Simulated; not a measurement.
# Al5Ir3: the cost of one run

Computed with an electronic-structure code (DFT PBEsol, scalar-relativistic, plane waves, PAW, unless a step's input says otherwise).

## Step 1: The structure to begin with

The structure is tetragonal, space group P4/mmm (No. 123). Conventional cell: a = 3.883 Å, b = 3.883 Å, c = 8.297 Å, α = 90.00°, β = 90.00°, γ = 90.00°. Ti (site symmetry 4/mmm) has 4 Ti at 2.75 Å and 8 Al at 2.83 Å as nearest neighbours. Ti (site symmetry 4/mmm) is surrounded by 12 Al at 2.75 to 2.86 Å. Al (site symmetry 2mm) has 6 Al at 2.75 to 2.86 Å and 6 Ti at 2.83 to 2.86 Å as nearest neighbours. Al (site symmetry 4/mmm) is surrounded by 4 Ti at 2.75 Å and 8 Al at 2.86 Å.

Structure file:

```xyz
8
Lattice="3.8833 0.0000 0.0000 0.0000 3.8833 0.0000 0.0000 0.0000 8.2969" Properties=species:S:1:pos:R:3 pbc="T T T"
Ti    0.0000    0.0000    4.1484
Ti    1.9416    1.9416    0.0000
Ti    1.9416    1.9416    4.1484
Al    0.0000    1.9416    2.0937
Al    0.0000    1.9416    6.2032
Al    1.9416    0.0000    2.0937
Al    1.9416    0.0000    6.2032
Al    0.0000    0.0000    0.0000
```

It goes back to an entry of the Materials Project, which need not be the stable form.

It is the result of an earlier relaxation at this level (volume 15.64 Å³/atom; gap on the mesh: none (metal)).

## Step 2: Swap Ti → Ir

Al5Ir3 starts from the relaxed positions of Ti3Al5, with all lengths scaled by 0.964, a guess from tabulated radii.

## Step 3: Probe: one point at the start (Al5Ir3)

Input file input.yaml:

```yaml
crystal:
  lattice:
    - [3.7448686393, 0.0, 0.0]
    - [0.0, 3.7448686393, 0.0]
    - [0.0, 0.0, 8.0011287615]
  atoms:
    - { symbol: Ir, position: [0.0, 0.0, 0.5] }
    - { symbol: Ir, position: [0.5, 0.5, 0.0] }
    - { symbol: Ir, position: [0.5, 0.5, 0.5] }
    - { symbol: Al, position: [0.0, 0.5, 0.2523516168] }
    - { symbol: Al, position: [0.0, 0.5, 0.7476483832] }
    - { symbol: Al, position: [0.5, 0.0, 0.2523516168] }
    - { symbol: Al, position: [0.5, 0.0, 0.7476483832] }
    - { symbol: Al, position: [0.0, 0.0, 0.0] }
basis:
  ecutwfc: 420
kpoints:
  mp_grid: { grid: [6, 6, 2] }
hamiltonian:
  xc: pbesol
scf:
  occupations: { method: gaussian, width: 0.1 }
output:
  forces: true
  stress: true
  eigenvalues: true
```

Run with:

```
$ dft run input.yaml --threads 2 --pin off --max-ram 5120MiB --backend cpu --events-out ev --progress --plain --runs-dir out
```

Q: Estimate wall time and peak memory on 2 threads of Arm Neoverse V2, shared host.

About 2.4 s, with a peak of 0.38 GiB.
